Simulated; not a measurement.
**An O vacancy in anatase TiO2, 107 atoms, charge +2**

How high is the barrier for this jump? The start is relaxed, a band joins it to the far end, and PBEsol and HSE06 are the levels used.

Method: density functional theory, PAW datasets, plane waves.

### 1 Starting point

107 atoms (36 Ti, 71 O); a = 11.311 Å, b = 11.311 Å, c = 9.548 Å, α = 90.00°, β = 90.00°, γ = 90.00°. All atoms were shaken off their sites by about 0.02 Å along each axis; atoms next to an added one may be pushed further to make room. Defect site 1: (0.333, 0.500, 0.458).

Plan of the steps: (2) PBEsol relaxation at the single k point (¼, ¼, ¼), on 1 × NVIDIA H100 80GB HBM3 with 4 threads of AMD EPYC 7R13; (3) HSE06 single point at the single k point (¼, ¼, ¼), on 1 × NVIDIA H100 80GB HBM3 with 4 threads of AMD EPYC 7R13; (4) PBEsol band at the single k point (¼, ¼, ¼), on 1 × NVIDIA H100 80GB HBM3 with 4 threads of AMD EPYC 7R13; (5) HSE06 single point at the single k point (¼, ¼, ¼), on 1 × NVIDIA H100 80GB HBM3 with 4 threads of AMD EPYC 7R13.

### 2 Relaxation of the positions (PBEsol)

File in.yaml:

```yaml
crystal:
  lattice:
    - [11.311282, 0.000005, -0.000027]
    - [0.000005, 11.311282, -0.000027]
    - [-0.000023, -0.000023, 9.548388]
  atoms:
    - { symbol: Ti, position: [0.002436, 0.000072, 0.999881] }
    - { symbol: Ti, position: [0.003952, 0.332230, 0.000529] }
    - { symbol: Ti, position: [0.999521, 0.667163, 0.003199] }
    - { symbol: Ti, position: [0.330068, 0.000711, 0.998889] }
    - { symbol: Ti, position: [0.331661, 0.330556, 0.003700] }
    - { symbol: Ti, position: [0.333970, 0.668119, 0.001080] }
    - { symbol: Ti, position: [0.666701, 0.999249, 0.003776] }
    - { symbol: Ti, position: [0.664354, 0.331920, 0.003426] }
    - { symbol: Ti, position: [0.667549, 0.667564, 0.003333] }
    - { symbol: Ti, position: [0.000209, 0.166343, 0.251225] }
    - { symbol: Ti, position: [0.999204, 0.500322, 0.254749] }
    - { symbol: Ti, position: [0.997480, 0.833923, 0.248159] }
    - { symbol: Ti, position: [0.335669, 0.166512, 0.250476] }
    - { symbol: Ti, position: [0.333083, 0.499590, 0.248999] }
    - { symbol: Ti, position: [0.332650, 0.831529, 0.250930] }
    - { symbol: Ti, position: [0.667300, 0.165361, 0.250880] }
    - { symbol: Ti, position: [0.667373, 0.501000, 0.249255] }
    - { symbol: Ti, position: [0.664288, 0.836298, 0.248139] }
    - { symbol: Ti, position: [0.165003, 0.997078, 0.751394] }
    - { symbol: Ti, position: [0.167914, 0.333238, 0.747411] }
    - { symbol: Ti, position: [0.164289, 0.666880, 0.748146] }
    - { symbol: Ti, position: [0.500165, 0.000177, 0.752961] }
    - { symbol: Ti, position: [0.498485, 0.332717, 0.748196] }
    - { symbol: Ti, position: [0.502422, 0.666157, 0.750576] }
    - { symbol: Ti, position: [0.832933, 0.999813, 0.751604] }
    - { symbol: Ti, position: [0.832622, 0.332665, 0.748689] }
    - { symbol: Ti, position: [0.832994, 0.665638, 0.748243] }
    - { symbol: Ti, position: [0.166640, 0.168264, 0.502677] }
    - { symbol: Ti, position: [0.164550, 0.501355, 0.500260] }
    - { symbol: Ti, position: [0.167285, 0.831051, 0.499246] }
    - { symbol: Ti, position: [0.502447, 0.171140, 0.497702] }
    - { symbol: Ti, position: [0.499245, 0.499994, 0.500657] }
    - { symbol: Ti, position: [0.500198, 0.831437, 0.496151] }
    - { symbol: Ti, position: [0.833363, 0.168386, 0.501621] }
    - { symbol: Ti, position: [0.834025, 0.497195, 0.499832] }
    - { symbol: Ti, position: [0.832896, 0.832102, 0.501794] }
    - { symbol: O, position: [0.998488, 0.999392, 0.203417] }
    - { symbol: O, position: [0.999191, 0.331576, 0.207515] }
    - { symbol: O, position: [0.000413, 0.668019, 0.208638] }
    - { symbol: O, position: [0.336638, 0.999737, 0.204239] }
    - { symbol: O, position: [0.332586, 0.331954, 0.204075] }
    - { symbol: O, position: [0.335649, 0.665788, 0.207747] }
    - { symbol: O, position: [0.665823, 0.998216, 0.209214] }
    - { symbol: O, position: [0.665359, 0.333263, 0.207242] }
    - { symbol: O, position: [0.669378, 0.667891, 0.203369] }
    - { symbol: O, position: [0.001464, 0.167488, 0.455424] }
    - { symbol: O, position: [0.999581, 0.499083, 0.458938] }
    - { symbol: O, position: [0.999483, 0.834741, 0.457238] }
    - { symbol: O, position: [0.332295, 0.167677, 0.457634] }
    - { symbol: O, position: [0.335319, 0.832459, 0.460804] }
    - { symbol: O, position: [0.667130, 0.167190, 0.459146] }
    - { symbol: O, position: [0.669213, 0.499719, 0.457907] }
    - { symbol: O, position: [0.667194, 0.832336, 0.456007] }
    - { symbol: O, position: [0.999280, 0.166154, 0.042037] }
    - { symbol: O, position: [0.000807, 0.500381, 0.045306] }
    - { symbol: O, position: [0.001687, 0.832178, 0.039254] }
    - { symbol: O, position: [0.332175, 0.168645, 0.039542] }
    - { symbol: O, position: [0.331738, 0.501997, 0.040678] }
    - { symbol: O, position: [0.333361, 0.834504, 0.039989] }
    - { symbol: O, position: [0.666278, 0.164059, 0.040739] }
    - { symbol: O, position: [0.669717, 0.499627, 0.041730] }
    - { symbol: O, position: [0.664443, 0.835235, 0.040705] }
    - { symbol: O, position: [0.999404, 0.999008, 0.788530] }
    - { symbol: O, position: [0.000465, 0.334965, 0.793148] }
    - { symbol: O, position: [0.999549, 0.666857, 0.794595] }
    - { symbol: O, position: [0.333904, 0.001650, 0.789289] }
    - { symbol: O, position: [0.332826, 0.335453, 0.793167] }
    - { symbol: O, position: [0.336645, 0.669326, 0.794602] }
    - { symbol: O, position: [0.665193, 0.001432, 0.794001] }
    - { symbol: O, position: [0.666117, 0.333354, 0.791762] }
    - { symbol: O, position: [0.665804, 0.667436, 0.793234] }
    - { symbol: O, position: [0.166982, 0.167283, 0.288693] }
    - { symbol: O, position: [0.162595, 0.499973, 0.289699] }
    - { symbol: O, position: [0.166899, 0.833511, 0.291148] }
    - { symbol: O, position: [0.496323, 0.165602, 0.293631] }
    - { symbol: O, position: [0.500027, 0.501158, 0.295644] }
    - { symbol: O, position: [0.500845, 0.832689, 0.291796] }
    - { symbol: O, position: [0.833708, 0.169548, 0.292805] }
    - { symbol: O, position: [0.832714, 0.499506, 0.293829] }
    - { symbol: O, position: [0.835166, 0.828864, 0.294138] }
    - { symbol: O, position: [0.167799, 0.997252, 0.963244] }
    - { symbol: O, position: [0.166022, 0.333121, 0.957660] }
    - { symbol: O, position: [0.165463, 0.664330, 0.955876] }
    - { symbol: O, position: [0.500481, 0.999400, 0.958431] }
    - { symbol: O, position: [0.500022, 0.333542, 0.955777] }
    - { symbol: O, position: [0.500471, 0.664345, 0.956482] }
    - { symbol: O, position: [0.832994, 0.001119, 0.955585] }
    - { symbol: O, position: [0.836553, 0.333650, 0.955950] }
    - { symbol: O, position: [0.829649, 0.668601, 0.960374] }
    - { symbol: O, position: [0.168116, 0.996627, 0.542473] }
    - { symbol: O, position: [0.167236, 0.334333, 0.540287] }
    - { symbol: O, position: [0.169566, 0.668011, 0.541423] }
    - { symbol: O, position: [0.497100, 0.997101, 0.541138] }
    - { symbol: O, position: [0.495377, 0.333655, 0.541175] }
    - { symbol: O, position: [0.502681, 0.666544, 0.539206] }
    - { symbol: O, position: [0.834706, 0.000318, 0.541091] }
    - { symbol: O, position: [0.830708, 0.333265, 0.541228] }
    - { symbol: O, position: [0.828307, 0.668648, 0.544405] }
    - { symbol: O, position: [0.162992, 0.168692, 0.709589] }
    - { symbol: O, position: [0.167483, 0.499403, 0.713144] }
    - { symbol: O, position: [0.168042, 0.834496, 0.705489] }
    - { symbol: O, position: [0.501045, 0.169195, 0.708989] }
    - { symbol: O, position: [0.499589, 0.503239, 0.705759] }
    - { symbol: O, position: [0.500063, 0.832707, 0.707878] }
    - { symbol: O, position: [0.830898, 0.166532, 0.703450] }
    - { symbol: O, position: [0.835751, 0.502355, 0.705927] }
    - { symbol: O, position: [0.833185, 0.830221, 0.710172] }
  symmetry: { detect: false }
kpoints:
  mp_grid: { grid: [1, 1, 1], shift: [0.25, 0.25, 0.25] }
hamiltonian:
  xc: pbesol
total_charge: 2
scf:
  occupations: { method: fermi_dirac, width: 0.01 }
relax:
  f_tol: 0.03
  max_steps: 80
  escape_saddle: false
  adjacent_minimum: "off"
output:
  forces: true
  eigenvalues: true
  populations: true
  charged_corrections: { epsilon: 40 }
```

Started as:

```
dft run in.yaml --threads 4 --pin off --max-ram 42750MiB --runs-dir r --events-out ev --progress --plain --backend cuda --devices 0, --max-vram 37GiB
```

The program printed:

```text
Pseudopotentials: kind: paw
Functional definition: PBEsol
  exchange = pbesol_x
  correlation = pbesol_c
Crystal: 107 atoms, lattice volume = 1221.669 Å³
Basis set: ecut = 420 eV, 23803 PW (Γ), exchange–correlation on 160×160×128 points (8 copies of the dense FFT grid, shifted against one another)
Bands: 535, of which v1, the nominal top of the filled ones, is band 428 counted from 1 (427 counted from 0)
Symmetry: 1 space group operations
k-points: 1
Non-local potential: Ti, projectors of the file, l = 0: 3, l = 1: 2, l = 2: 3, l = 3: 1
Non-local potential: O, projectors of the file, l = 0: 2, l = 1: 2, l = 2: 1
PAW form: soft (Blöchl's): semilocal exchange-correlation on the pseudo side does not see the compensation charge
PAW frozen core: Ti, regenerated for the run's functional, and the local potential with it (the file was generated under x = pbe(κ = 0.804, μ = 0.2195149727645171), c = pbe(β = 0.06672455060314922))
PAW frozen core: O, regenerated for the run's functional, and the local potential with it (the file was generated under x = pbe(κ = 0.804, μ = 0.2195149727645171), c = pbe(β = 0.06672455060314922))
PAW one-centre angular grid: Ti, 590 points (default); XC on 64 Gauss nodes
PAW one-centre angular grid: O, 110 points (default); XC on 64 Gauss nodes
Initial density: superposition of atomic densities (neutral atoms scaled as one to the charged cell's electrons: chi_scale 0, normalization atom), corrected by the library's trained network
Initial wavefunctions: pseudopotential atomic-orbital guess
Functional: x = pbesol(κ = 0.804, μ = 0.12345679012345678), c = pbesol(β = 0.046)
SCF iter   1: F=—  HF=-129048.628905 eV  |F-HF|=—  |Δ(HF+E_count)|=         —  Δρ=1.65e-2  dr2=5.47e0  ethr=1.77e-3  ⟨swp⟩=5.0  Hψ=1897  notcnv=0  defer=90
preconditioner: auto → Resta (q_TF=auto, 2.571 Å⁻¹)  ε∞=8.1  [insulator: Δε(μ)=1.416 eV  Ē_g=9.477 eV  σ=0.010 eV  W_gap=1.00  n_scr=346 (ndim 8)  ℏωp=25.3 eV  f_vac=0.100  D(μ)=0.00/eV (n_scr^D=0)  ε∞_Penn≈8.1]
SCF iter   2: F=—  HF=-129047.818894 eV  |F-HF|=—  |Δ(HF+E_count)|=   8.10e-1  Δρ=8.25e-3  dr2=1.38e0  ethr=6.39e-4  ⟨swp⟩=3.0  Hψ=1013  notcnv=0  defer=102
SCF iter   3: F=—  HF=-129047.634453 eV  |F-HF|=—  |Δ(HF+E_count)|=   1.84e-1  Δρ=3.97e-3  dr2=4.91e-1  ethr=1.61e-4  ⟨swp⟩=3.0  Hψ=647  notcnv=0  defer=102
SCF iter   4: F=—  HF=-129047.560370 eV  |F-HF|=—  |Δ(HF+E_count)|=   7.41e-2  Δρ=2.23e-3  dr2=2.38e-1  ethr=5.74e-5  ⟨swp⟩=3.0  Hψ=871  notcnv=0  defer=102
SCF iter   5: F=—  HF=-129047.514795 eV  |F-HF|=—  |Δ(HF+E_count)|=   4.56e-2  Δρ=1.01e-3  dr2=1.88e-2  ethr=2.78e-5  ⟨swp⟩=3.0  Hψ=624  notcnv=0  defer=103
SCF iter   6: F=—  HF=-129047.520966 eV  |F-HF|=—  |Δ(HF+E_count)|=   6.17e-3  Δρ=4.76e-4  dr2=3.64e-3  ethr=2.20e-6  ⟨swp⟩=3.0  Hψ=865  notcnv=0  defer=103
SCF iter   7: F=—  HF=-129047.521251 eV  |F-HF|=—  |Δ(HF+E_count)|=   2.84e-4  Δρ=1.73e-4  dr2=5.34e-4  ethr=4.26e-7  ⟨swp⟩=2.0  Hψ=828  notcnv=0  defer=103
SCF iter   8: F=—  HF=-129047.521507 eV  |F-HF|=—  |Δ(HF+E_count)|=   2.57e-4  Δρ=1.04e-4  dr2=1.76e-4  ethr=6.23e-8  ⟨swp⟩=2.0  Hψ=825  notcnv=0  defer=103
SCF iter   9: F=—  HF=-129047.521550 eV  |F-HF|=—  |Δ(HF+E_count)|=   4.26e-5  Δρ=5.30e-5  dr2=4.06e-5  ethr=2.06e-8  ⟨swp⟩=2.0  Hψ=824  notcnv=0  defer=103
SCF iter  10: F=-129047.521555 eV  HF=-129047.521558 eV  |F-HF|=2.79e-6  |Δ(HF+E_count)|=   8.37e-6  Δρ=2.63e-5  dr2=1.06e-5  ethr=2.63e-9  ⟨swp⟩=11.0  Hψ=2301  notcnv=0
SCF 1 converged in 10 iterations: F = -129047.521555 eV  dr2 = 1.06e-5
relax step   1: F+E_penalty+E_count = -129047.52155539 eV  Δ(F+E_penalty+E_count) = +0.000e0 eV  max|allowed force component| = 5.254e0 eV/Å  Δτ_max = 0.0000 Å  (10 SCF iters, dr2 threshold 2.25e-5 eV, accepted)
[... from here on, the SCF cycles and remarks between the steps are left out ...]
relax step   2: F+E_penalty+E_count = -129050.67260670 eV  Δ(F+E_penalty+E_count) = -3.151e0 eV  max|allowed force component| = 1.964e0 eV/Å  Δτ_max = 0.1916 Å  (7 SCF iters, dr2 threshold 1.00e-4 eV, accepted)
relax step   3: F+E_penalty+E_count = -129051.60797329 eV  Δ(F+E_penalty+E_count) = -9.354e-1 eV  max|allowed force component| = 6.808e-1 eV/Å  Δτ_max = 0.2000 Å  (8 SCF iters, dr2 threshold 1.00e-4 eV, accepted)
relax step   4: F+E_penalty+E_count = -129051.64216974 eV  Δ(F+E_penalty+E_count) = -3.420e-2 eV  max|allowed force component| = 4.750e-1 eV/Å  Δτ_max = 0.1348 Å  (7 SCF iters, dr2 threshold 5.57e-5 eV, accepted)
relax step   5: F+E_penalty+E_count = -129051.68982501 eV  Δ(F+E_penalty+E_count) = -4.766e-2 eV  max|allowed force component| = 3.274e-1 eV/Å  Δτ_max = 0.2000 Å  (8 SCF iters, dr2 threshold 2.71e-5 eV, accepted)
relax step   6: F+E_penalty+E_count = -129051.68734149 eV  Δ(F+E_penalty+E_count) = +2.484e-3 eV  max|allowed force component| = 3.582e-1 eV/Å  Δτ_max = 0.2000 Å  (7 SCF iters, dr2 threshold 5.10e-5 eV, rejected (line search))
relax step   7: F+E_penalty+E_count = -129051.71140226 eV  Δ(F+E_penalty+E_count) = -2.158e-2 eV  max|allowed force component| = 3.088e-2 eV/Å  Δτ_max = 0.0516 Å  (11 SCF iters, accepted)
relax step   8: F+E_penalty+E_count = -129051.71176314 eV  Δ(F+E_penalty+E_count) = -3.609e-4 eV  max|allowed force component| = 5.496e-3 eV/Å  Δτ_max = 0.0077 Å  (7 SCF iters, accepted)
SCF converged after 7 iterations
Free energy (F): -129051.711763 eV
Harris-Foulkes:  -129051.711763 eV  (|F-HF|=2.16e-8)
Internal energy: -129051.711763 eV  (E = F + TS)
E sigma→0 (E₀):  -129051.711763 eV
Fermi energy:    8.370808 eV
--- Per-component energies (eV) ---
  E_band       = -8276.794588
  E_kinetic    = 22212.424179
  E_local      = -64653.662186  (includes V_loc(G=0)·N_el)
  E_nonlocal   = 3554.611946
  E_hartree    = 25083.228217
  E_xc         = -8674.952290
  E_vxc        = -11040.339888  (∫ρ·V_xc dr)
  E_paw        = -47527.781382  (= ΣΔE_a)
  E_vpaw       = -8516.459467  (= ΣTr[D̂ρ^β])
  E_aug_tail   = 0.177004  (compensation charges beyond the density's cutoff)
  E_ewald      = -59053.280527
  E_core_change = 7.523277  (= ΣΔE_core)
  E_smearing   = -0.000000  (= −TS)
  E_closure    = -0.000000  (closes the sum)
  E_deformation_potential = 34.591050  (in the stress; not in F)
  Σ components = -129051.711763   (vs F -129051.711763, Δ=0.00e0)
--- Forces (eV/Å), atoms counted from 1 ---
  atom   1  Ti     0.00010999    -0.00002922     0.00133567
  atom   2  Ti    -0.00025145     0.00324605    -0.00021835
[... 3 atoms left out ...]
  atom   6  Ti     0.00263204    -0.00226603    -0.00114645
[... 7 atoms left out ...]
  atom  14  Ti    -0.00281085     0.00114310     0.00549705
[... 5 atoms left out ...]
  atom  20  Ti     0.00092808    -0.00103540    -0.00298453
[... 8 atoms left out ...]
  atom  29  Ti     0.00414982    -0.00010462     0.00530340
[... 2 atoms left out ...]
  atom  32  Ti    -0.00474650     0.00082760    -0.00032470
[... 2 atoms left out ...]
  atom  35  Ti     0.00308000    -0.00120477    -0.00062359
[... 23 atoms left out ...]
  atom  59  O     -0.00068178     0.00335399     0.00013908
[... 13 atoms left out ...]
  atom  73  O      0.00106059    -0.00020156    -0.00163190
[... 2 atoms left out ...]
  atom  76  O      0.00425771    -0.00035071     0.00420207
[... 14 atoms left out ...]
  atom  91  O     -0.00015512    -0.00033330     0.00013355
  atom  92  O      0.00120323     0.00132459     0.00012948
[... 1 atom left out ...]
  atom  94  O      0.00196904     0.00034656     0.00043224
  atom  95  O      0.00188175    -0.00032029     0.00010681
[... 12 atoms left out ...]
  max |Σ_I F_I| component: 1.07e-4 eV/Å
--- Charged-cell corrections in eV (Makov–Payne, q = +2.000 e, ε = 40.000) ---
  F (periodic)     = -129051.711763  (uncorrected; the corrections below are reported, never added to it)
  E_corr1          = +0.189238  (monopole, q²α_M/2εL)
  F Makov-Payne    = -129051.522525  (F + E_corr1; no measured alignment; for a localised charge, not one spread in a band: unchecked)
--- Band table (eV) ---
  k-point 0: bands = [... 416 lower levels ..., "6.7845", "6.8033", "6.8107", "6.8436", "6.8585", "6.8874", "6.9029", "6.9277", "6.9380", "6.9521", "7.0401", "7.0728", "9.6684", "9.7769", "9.9746", "10.0656", "10.1001", "10.1217", "10.1713", "10.1797", "10.2166", "10.2343", "10.2408", "10.2766", ... 95 higher levels ...]
--- Relaxed structure (8 steps of the walk, 7 accepted, 0 SCFs on fresh bases) ---
  F+E_penalty+E_count = -129051.71176314 eV   max|allowed force component| = 5.496e-3 eV/Å
  atoms:
    - { symbol: Ti, position: [7.378605713262604e-5, -2.434969958626899e-6, 0.9993513008163191] }
    - { symbol: Ti, position: [0.0002495388208032279, 0.3301962292902962, -0.0013166054177695839] }
[... 11 atoms left out ...]
    - { symbol: Ti, position: [0.32395295257078394, 0.5000358242008011, 0.22732994171310464] }
[... 14 atoms left out ...]
    - { symbol: Ti, position: [0.1438849901253521, 0.4999926666756768, 0.5124540041341451] }
[... 2 atoms left out ...]
    - { symbol: Ti, position: [0.5198041917555188, 0.5000066035195999, 0.5086140982250656] }
[... 40 atoms left out ...]
    - { symbol: O, position: [0.17522385928107648, 0.5000159476801075, 0.31268204291206153] }
[... 2 atoms left out ...]
    - { symbol: O, position: [0.45721951825481627, 0.499999038931145, 0.33292537501093594] }
[... 14 atoms left out ...]
    - { symbol: O, position: [0.17732723210201023, 0.3370790932593658, 0.5414627509097231] }
    - { symbol: O, position: [0.17720721562662295, 0.6629501197513332, 0.5414320310707527] }
[... 1 atom left out ...]
    - { symbol: O, position: [0.49569597032844503, 0.3350724739155389, 0.5438330987865714] }
    - { symbol: O, position: [0.49565504716885517, 0.6649548991302938, 0.5438792886013039] }
[... 12 atoms left out; the next input holds them all, rounded ...]
--- Löwdin populations: 107 sites ---
  site symbol       q [e]
     0     Ti     10.6502
     1     Ti     10.6551
[... 11 atoms left out ...]
    13     Ti     10.6878
[... 14 atoms left out ...]
    28     Ti     10.6920
[... 2 atoms left out ...]
    31     Ti     10.6905
[... 40 atoms left out ...]
    72      O      6.6318
[... 2 atoms left out ...]
    75      O      6.5841
[... 14 atoms left out ...]
    90      O      6.6435
    91      O      6.6433
[... 1 atom left out ...]
    93      O      6.6317
    94      O      6.6320
[... 12 atoms left out ...]
  spilling = 0.003409 (of n_electrons = 856.000000)
```

Run time: 19 s. Hardware: 1 × NVIDIA H100 80GB HBM3 with 4 threads of AMD EPYC 7R13, shared host; peak host memory 1.6 GiB.

Recorded steps of the relaxation:

```tsv
accepted step	energy change (eV)	largest force component (eV/Å)	SCF cycles
1	0.000	5.254	10
2	-3.151	1.964	7
3	-4.086	0.681	8
4	-4.121	0.475	7
5	-4.168	0.327	8
6	-4.190	0.031	11
7	-4.190	0.005	7
```

Largest shifts, less the median shift:

```tsv
atom	shift (Å)	dx	dy	dz
O76	0.606	-0.488	-0.014	0.360
Ti29	0.267	-0.237	-0.016	0.121
O73	0.263	0.139	0.000	0.224
Ti32	0.243	0.229	0.000	0.080
Ti17	0.230	0.211	-0.011	-0.089
Ti14	0.229	-0.107	0.005	-0.203
Ti11	0.149	0.085	-0.004	-0.123
O45	0.138	-0.119	-0.045	0.055
```

Neighbours of the vacant site, before and after:

```tsv
atom	before (Å)	after (Å)	own shift (Å)
O76	2.438	1.839	0.601
Ti32	1.921	2.165	0.245
Ti14	1.992	2.201	0.231
Ti29	1.952	2.206	0.262
O73	2.510	2.261	0.262
O91	2.769	2.674	0.119
O92	2.772	2.675	0.104
O94	2.745	2.744	0.030
```

Top filled level 7.073 eV, lowest empty level 9.668 eV: 2.60 eV apart at the single k point (¼, ¼, ¼). This point lies off Γ, so the spacing can exceed the gap by much.

(Part 1 of 4 ends here.)
